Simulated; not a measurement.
# At²⁺ in [Xe] 4f14 5d10 6s1 6p3 5f1: an all-electron calculation

What are the levels of the astatine ion At2+, how large are its shells, and how does its energy divide?

The numbers are computed with a radial shooting solver on a logarithmic mesh, Libxc functionals (Dirac Kohn-Sham, OLYP, spin-unpolarised, spherical densities, finite nucleus; open shells are shared between the two j in proportion to 2j + 1), except any that are marked as measured or tabulated.

## (1) Starting point

| Property | Result |
| --- | --- |
| element | astatine (Z = 85) |
| charge | +2 |
| electrons | 83 |
| configuration | [Xe] 4f14 5d10 6s1 6p3 5f1 |
| nuclear rms radius | 5.5391 fm |

The outer shells:

At²⁺
```
[Xe] core
4f [↑↓][↑↓][↑↓][↑↓][↑↓][↑↓][↑↓]
5d [↑↓][↑↓][↑↓][↑↓][↑↓]
6s [↑ ]
6p [↑ ][↑ ][↑ ]
5f [↑ ][  ][  ][  ][  ][  ][  ]
```

In the logs a row gives level, spin channel, occupation and eigenvalue; Etot, Ekin, Encl (electron-nucleus), Eh (Hartree) and Exc are energies, all in hartree; err is the last residual, it the number of iterations.

## (2) Self-consistent calculation

The run's settings:

```text
Z 85
configuration [Xe] 4f14 5d10 6s1 6p3 5f1 7s0 6d0 7p0 6f0
relativity Dirac
functional optx,lyp
spin unpolarised
j_filling average
nucleus finite rms 5.5391 fm
c 137.035999084
```

Output:

```text
1s1/2   1   2.0000       -3516.44700352
2s1/2   1   2.0000        -637.97283220
2p1/2   1   2.0000        -613.91664451
2p3/2   1   4.0000        -518.40233686
3s1/2   1   2.0000        -156.35577239
3p1/2   1   2.0000        -145.38399650
3p3/2   1   4.0000        -123.84497007
3d3/2   1   4.0000        -105.87733575
3d5/2   1   6.0000        -101.34152210
4s1/2   1   2.0000         -37.49760395
4p1/2   1   2.0000         -32.66937488
4p3/2   1   4.0000         -27.28294567
4d3/2   1   4.0000         -19.42862940
4d5/2   1   6.0000         -18.42243874
4f5/2   1   6.0000          -8.17367219
4f7/2   1   8.0000          -7.93372789
5s1/2   1   2.0000          -7.70272962
5p1/2   1   2.0000          -5.97252622
5p3/2   1   4.0000          -4.87044186
5d3/2   1   4.0000          -2.39616869
5d5/2   1   6.0000          -2.24884741
6s1/2   1   1.0000          -1.47008386
6p1/2   1   1.0000          -1.04085911
6p3/2   1   2.0000          -0.88986554
5f5/2   1   0.4286          -0.25842972
5f7/2   1   0.5714          -0.25560832
7s1/2   1   0.0000          -0.44637988
6d3/2   1   0.0000          -0.42266197
6d5/2   1   0.0000          -0.41054613
7p1/2   1   0.0000          -0.34456917
7p3/2   1   0.0000          -0.31715291
6f5/2   1   0.0000          -0.15054852
6f7/2   1   0.0000          -0.14941989
Etot -22925.011723130687
Ekin 27025.1753165965
Encl -58222.38397156649
Eh 8694.958134561828
Exc -422.76120272252524
err 1.1401779805409666e-08
it 15
```

## (3) Radial structure

Radial moments (bohr):

```
level  occupation  energy (eV)      <r>  outermost maximum (interpolated)  90 % within  nodes
1s1/2           2       -95687  0.01529                           0.00930       0.0281      0
2s1/2           2     -17360.1  0.06360                            0.0546        0.100      1
2p1/2           2     -16705.5  0.05196                            0.0396       0.0872      0
2p3/2           4     -14106.4  0.06125                            0.0477       0.0995      0
3s1/2           2      -4254.7   0.1653                             0.154        0.244      2
3p1/2           2      -3956.1   0.1559                             0.143        0.235      1
3p3/2           4      -3370.0   0.1728                             0.159        0.259      1
3d3/2           4      -2881.1   0.1497                             0.123        0.233      0
3d5/2           6      -2757.6   0.1548                             0.127        0.239      0
4s1/2           2      -1020.4   0.3631                             0.344        0.520      3
4p1/2           2      -888.98   0.3631                             0.341        0.527      2
4p3/2           4      -742.41   0.3981                             0.373        0.576      2
4d3/2           4      -528.68   0.3996                             0.363        0.594      1
4d5/2           6      -501.30   0.4106                             0.373        0.610      1
4f5/2           6      -222.42   0.4141                             0.325        0.652      0
4f7/2           8      -215.89   0.4200                             0.329        0.660      0
5s1/2           2      -209.60   0.7886                             0.737         1.12      4
5p1/2           2      -162.52   0.8332                             0.767         1.19      3
5p3/2           4      -132.53   0.9180                             0.841         1.32      3
5d3/2           4      -65.203    1.090                             0.947         1.61      2
5d5/2           6      -61.194    1.125                             0.975         1.66      2
6s1/2           1      -40.003    1.855                              1.68         2.65      5
6p1/2           1      -28.323    2.123                              1.89         3.06      4
6p3/2           2      -24.214    2.356                              2.09         3.40      4
7s1/2           0      -12.147    4.304                              3.98         6.10      6
6d3/2           0      -11.501    3.482                              2.94         5.16      3
6d5/2           0      -11.172    3.583                              3.03         5.31      3
7p1/2           0       -9.376    5.103                              4.70         7.25      5
7p3/2           0       -8.630    5.531                              5.13         7.83      5
5f5/2    0.428571       -7.032    3.530                              2.42         6.00      1
5f7/2    0.571429       -6.955    3.608                              2.49         6.11      1
6f5/2           0       -4.097    8.267                              8.50         12.2      2
6f7/2           0       -4.066    8.313                              8.57         12.3      2
```

The radial density on a logarithmic grid:

```
r (bohr)  4πr²ρ (e/bohr)
0.000589           7.042
0.000951           14.16
 0.00154           27.29
 0.00246           48.93
 0.00398           80.31
 0.00644           112.9
  0.0104           126.8
  0.0167           115.0
  0.0269           121.8
  0.0436           159.9
  0.0704           135.6
   0.113           146.7
   0.182           115.3
   0.295           101.2
   0.476           64.91
   0.764           29.83
    1.23           13.67
    1.99           3.840
    3.22          0.8757
    5.17          0.1285
```

Slater integrals of the outer shells (eV):

```
integral        shells  value
      F0  5f7/2, 5f7/2  6.933
      F2  5f7/2, 5f7/2  3.134
      F4  5f7/2, 5f7/2  1.939
      F6  5f7/2, 5f7/2  1.387
      F0  5f7/2, 5f5/2  7.012
      F2  5f7/2, 5f5/2  3.164
      F4  5f7/2, 5f5/2  1.957
      F6  5f7/2, 5f5/2  1.400
      G0  5f7/2, 5f5/2  7.008
      G2  5f7/2, 5f5/2  3.164
```

X-ray form factor f at sin θ/λ (1/Å): 0.05: 81.87, 0.15: 75.46, 0.25: 67.66, 0.4: 57.06, 0.6: 45.98, 1: 31.89, 1.5: 21.29.

## (4) Summary of results

```
                        quantity                   value
                    total energy     -22925.0117 hartree
exchange-correlation share of it                  1.84 %
                            −T/E                  1.1789
          highest occupied level        5f7/2, -6.955 eV
    most extended occupied level  5f7/2, <r> = 3.61 bohr
 radius at density 0.001 e/bohr³               4.38 bohr
    maxima of the radial density                       4
```

The radial density shows 4 maxima for 6 occupied principal shells; where shells overlap, one shows as a shoulder or not at all. −T/E is 1.179: with relativity the kinetic term as defined here no longer equals −E. This is not the tabulated ground configuration, so its levels and sizes aren't those of the ground state, and no measured value stands beside it.

Cost: the run behind this took 0.23 s on one thread (processor not recorded).
